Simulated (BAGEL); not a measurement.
# CH3BF2O (methoxydifluoroborane) at HF/6-31G(d) (density fitting with qzvpp-jkfit, spherical functions)

Aim: the vertical singlet–triplet gap of CH3BF2O (methoxydifluoroborane) at HF/6-31G* (density fitting with qzvpp-jkfit, spherical functions), from 2 runs. 

The calculation is run with BAGEL 1.2.2.

1 further run of the same task is left out (set aside as unsound or not needed).

## Step 1: The system as given

CH3BF2O has 8 atoms, charge 0, and is taken as a singlet. SMILES: `COB(F)F`. Geometry: relaxed at PBE0-D4/def2-TZVP.

Bond lengths: C1–O2 1.417 Å, O2–B3 1.338 Å, B3–F4 1.321 Å, B3–F5 1.328 Å, C1–H6 1.091 Å, C1–H7 1.091 Å, C1–H8 1.091 Å. Angles: C1–O2–B3 122.7°, O2–B3–F4 119.2°, O2–B3–F5 123.0°, F4–B3–F5 117.8°, O2–C1–H6 108.6°, O2–C1–H7 108.6°, O2–C1–H8 111.8°, H6–C1–H7 108.9°, H6–C1–H8 109.4°, H7–C1–H8 109.4°.

## Step 2: The energy at HF/6-31G(d) (density fitting with qzvpp-jkfit, spherical functions)

The input, hf.json:

```json
{ "bagel": [

{
  "title": "molecule",
  "basis": "6-31gs.json",
  "df_basis": "qzvpp-jkfit",
  "angstrom": true,
  "geometry": [
    { "atom": "C", "xyz": [   -0.803100,   -0.094400,    0.714000 ] },
    { "atom": "O", "xyz": [   -0.293000,   -0.345500,   -0.583700 ] },
    { "atom": "B", "xyz": [    0.930000,    0.038400,   -0.966200 ] },
    { "atom": "F", "xyz": [    1.335400,   -0.232500,   -2.193400 ] },
    { "atom": "F", "xyz": [    1.768700,    0.686400,   -0.165400 ] },
    { "atom": "H", "xyz": [   -1.712800,    0.500500,    0.621100 ] },
    { "atom": "H", "xyz": [   -1.050300,   -1.048800,    1.181000 ] },
    { "atom": "H", "xyz": [   -0.082800,    0.438800,    1.336900 ] }
  ]
},
{
  "title": "hf"
},
{
  "title": "print",
  "file": "orbitals.molden",
  "orbitals": true
}

]}
```

The basis set 6-31G* is read from a file made from the Basis Set Exchange's data (not shown).

On the command line:

```console
$ BAGEL_NUM_THREADS=1 BAGEL hf.json > hf.out
```

The log of the run:

```text
* using 1 threads per process

  ===============================================================
  ===============================================================

  *** Geometry ***

  { "atom" : "C", "xyz" : [     -1.517639,     -0.178390,      1.349264 ] },
  { "atom" : "O", "xyz" : [     -0.553690,     -0.652900,     -1.103033 ] },
  { "atom" : "B", "xyz" : [      1.757445,      0.072565,     -1.825853 ] },
  { "atom" : "F", "xyz" : [      2.523540,     -0.439361,     -4.144925 ] },
  { "atom" : "F", "xyz" : [      3.342359,      1.297108,     -0.312561 ] },
  { "atom" : "H", "xyz" : [     -3.236723,      0.945808,      1.173709 ] },
  { "atom" : "H", "xyz" : [     -1.984779,     -1.981945,      2.231767 ] },
  { "atom" : "H", "xyz" : [     -0.156469,      0.829212,      2.526375 ] },

  Number of auxiliary basis functions:      435

  Since a DF basis is specified, we compute 2- and 3-index integrals:
    o Being stored without compression. Storage requirement is 0.020 GB

  Number of basis functions:       76
  Number of electrons      :       40

    * METHOD: MOLECULE                             0.16

  *** RHF ***

  === Nuclear Repulsion ===
   172.7464746966

      * DIIS with orbital gradients will be used.

  === RHF iteration (6-31gs.json) ===
      0       -337.98679903          0.02345918           0.04
      1       -338.14665135          0.01396303           0.04
      2       -338.21095302          0.00123868           0.04
      3       -338.21176401          0.00025313           0.04
      4       -338.21179042          0.00008744           0.04
      5       -338.21179446          0.00001959           0.04
      6       -338.21179476          0.00000580           0.04
      7       -338.21179478          0.00000185           0.04
      8       -338.21179479          0.00000048           0.04
      9       -338.21179479          0.00000018           0.04
     10       -338.21179479          0.00000007           0.04
     11       -338.21179479          0.00000003           0.04
     12       -338.21179479          0.00000001           0.04
    * SCF iteration converged.

    * Permanent dipole moment:
           (    0.508894,    -0.083305,    -0.831868) a.u.

    * METHOD: HF                                   0.59

    * METHOD: PRINT                                0.01

  ===============================================================
```

It took 0.93 s on 1 thread of Arm Neoverse V2, shared host; peak memory 0.096 GiB.

## Step 3: The triplet

hf.json, as its differences from that of step 2:

```diff
@@ -18,10 +18,4 @@
 },
-{
-  "title": "hf"
-},
-{
-  "title": "print",
-  "file": "orbitals.molden",
-  "orbitals": true
-}
+{ "title": "uhf", "nopen": 2 },
+{ "title": "print", "file": "orbitals.molden", "orbitals": true }
```

The basis set 6-31G* is read from a file made from the Basis Set Exchange's data (not shown).

On the command line:

```console
$ BAGEL_NUM_THREADS=1 BAGEL hf.json > hf.out
```

The log of the run:

```text
* using 1 threads per process

  ===============================================================
  ===============================================================

  *** Geometry ***

  { "atom" : "C", "xyz" : [     -1.517639,     -0.178390,      1.349264 ] },
  { "atom" : "O", "xyz" : [     -0.553690,     -0.652900,     -1.103033 ] },
  { "atom" : "B", "xyz" : [      1.757445,      0.072565,     -1.825853 ] },
  { "atom" : "F", "xyz" : [      2.523540,     -0.439361,     -4.144925 ] },
  { "atom" : "F", "xyz" : [      3.342359,      1.297108,     -0.312561 ] },
  { "atom" : "H", "xyz" : [     -3.236723,      0.945808,      1.173709 ] },
  { "atom" : "H", "xyz" : [     -1.984779,     -1.981945,      2.231767 ] },
  { "atom" : "H", "xyz" : [     -0.156469,      0.829212,      2.526375 ] },

  Number of auxiliary basis functions:      435

  Since a DF basis is specified, we compute 2- and 3-index integrals:
    o Being stored without compression. Storage requirement is 0.020 GB

  Number of basis functions:       76
  Number of electrons      :       40

    * METHOD: MOLECULE                             0.15

  *** Open-shell HF ***

  === Nuclear Repulsion ===
   172.7464746966

      * DIIS with orbital gradients will be used.

  === UHF iteration (6-31gs.json) ===
      0       -337.49531387          0.04693447           0.07
      1       -337.69824162          0.03218802           0.07
      2       -337.77183091          0.01944191           0.07
      3       -337.81788939          0.00387999           0.07
      4       -337.82585527          0.00272845           0.07
      5       -337.83296904          0.00143186           0.07
      6       -337.83530265          0.00043054           0.07
      7       -337.83546163          0.00024128           0.07
      8       -337.83553753          0.00014849           0.07
      9       -337.83560889          0.00006986           0.07
     10       -337.83562316          0.00002893           0.07
     11       -337.83562552          0.00001219           0.07
     12       -337.83562631          0.00000779           0.07
     13       -337.83562658          0.00000412           0.07
     14       -337.83562673          0.00000352           0.07
     15       -337.83562677          0.00000280           0.07
     16       -337.83562680          0.00000213           0.07
     17       -337.83562682          0.00000140           0.07
     18       -337.83562684          0.00000097           0.07
     19       -337.83562684          0.00000093           0.07
     20       -337.83562685          0.00000092           0.07
     21       -337.83562684          0.00000086           0.07
     22       -337.83562684          0.00000068           0.07
     23       -337.83562684          0.00000043           0.07
     24       -337.83562684          0.00000028           0.07
     25       -337.83562684          0.00000020           0.07
     26       -337.83562684          0.00000017           0.07
     27       -337.83562684          0.00000014           0.07
     28       -337.83562684          0.00000013           0.07
     29       -337.83562684          0.00000012           0.07
     30       -337.83562684          0.00000012           0.07
     31       -337.83562684          0.00000012           0.07
     32       -337.83562684          0.00000012           0.07
     33       -337.83562684          0.00000012           0.07
     34       -337.83562684          0.00000012           0.07
     35       -337.83562684          0.00000013           0.07
     36       -337.83562684          0.00000012           0.07
     37       -337.83562684          0.00000010           0.07
     38       -337.83562684          0.00000007           0.07
     39       -337.83562684          0.00000005           0.07
     40       -337.83562684          0.00000004           0.07
     41       -337.83562684          0.00000003           0.07
     42       -337.83562684          0.00000002           0.07
     43       -337.83562684          0.00000001           0.07
     44       -337.83562684          0.00000001           0.07
    * SCF iteration converged.

    * S^2 (UHF) is 2.0099

    * Permanent dipole moment:
           (    0.350569,     0.105337,    -0.123097) a.u.

    * METHOD: UHF                                  3.39

    * METHOD: PRINT                                0.01

  ===============================================================
```

Run time: 3.9 s. Hardware: 1 thread of Arm Neoverse V2, shared host; peak memory 0.096 GiB.

## Step 4: Summary of results

At HF/6-31G* (density fitting with qzvpp-jkfit, spherical functions):

```
                                        quantity          value
                           singlet: total energy  -338.21179 Eh
                          singlet: dipole moment         2.49 D
                            singlet: HOMO energy      -13.31 eV
                            singlet: LUMO energy        6.32 eV
                          singlet: HOMO–LUMO gap       19.63 eV
                           triplet: total energy  -337.83563 Eh
                          triplet: dipole moment         0.98 D
                                   triplet: ⟨S²⟩          2.010
vertical energy of the triplet above the singlet      10.236 eV
```

In words: At this shape the triplet lies 10.24 eV (236 kcal/mol) above the singlet.
